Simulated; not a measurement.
# Exchange and kinetic functionals tested on atomic densities: Tl³⁺, Cn, U³⁹⁺, Be, Cu, K

An exercise on one series of results from a longer session: the logs are not shown, and one member is left open.

Method: non-relativistic Kohn-Sham, exchange-only LDA, spin-polarised, spherical densities, point nucleus; open shells are filled with parallel spins first. Code: a radial shooting solver on a logarithmic mesh, Libxc functionals.

### What is computed

- species: Tl³⁺ ([Xe] 4f14 5d10), Cn ([Rn] 5f14 6d10 7s2), U³⁹⁺ ([Kr] 4d10 4f7), Be ([He] 2s2), Cu ([Ar] 3d10 4s1), K ([Ar] 4s1)

The first run:

Input:

```text
Z 81
configuration [Xe] 4f14 5d10
relativity non-relativistic
functional lda,
spin polarised
nucleus point
```

Steps of the session up to this table: Tl³⁺, [Xe] 4f14 5d10.

One of the session's tables, all rows but one given; the rest of the session is left out.

Radial moments (bohr):

```
level     <r>  outermost maximum (interpolated)  90 % within  nodes
   3d  0.1644                             0.135        0.254      0
   4s  0.4343                             0.409        0.621      3
   4p  0.4374                             0.407        0.632      2
   4d  0.4427                             0.399        0.658      1
   4f  0.4575                             0.352        0.726      0
   5s  0.9734                             0.893         1.39      4
   5p   1.049                             0.942         1.52      3
   5d       ?                                 ?            ?      ?
```

Q: Estimate the row for 5d from the others.

**Answer.** <r>: 1.330; outermost maximum (interpolated): 1.10; 90 % within: 2.01; nodes: 2. In the column «<r>» it is the highest.

Cost: 6 timed runs behind this took 0.05 to 0.24 s of wall time each (median 0.13 s), on one thread (processor not recorded).
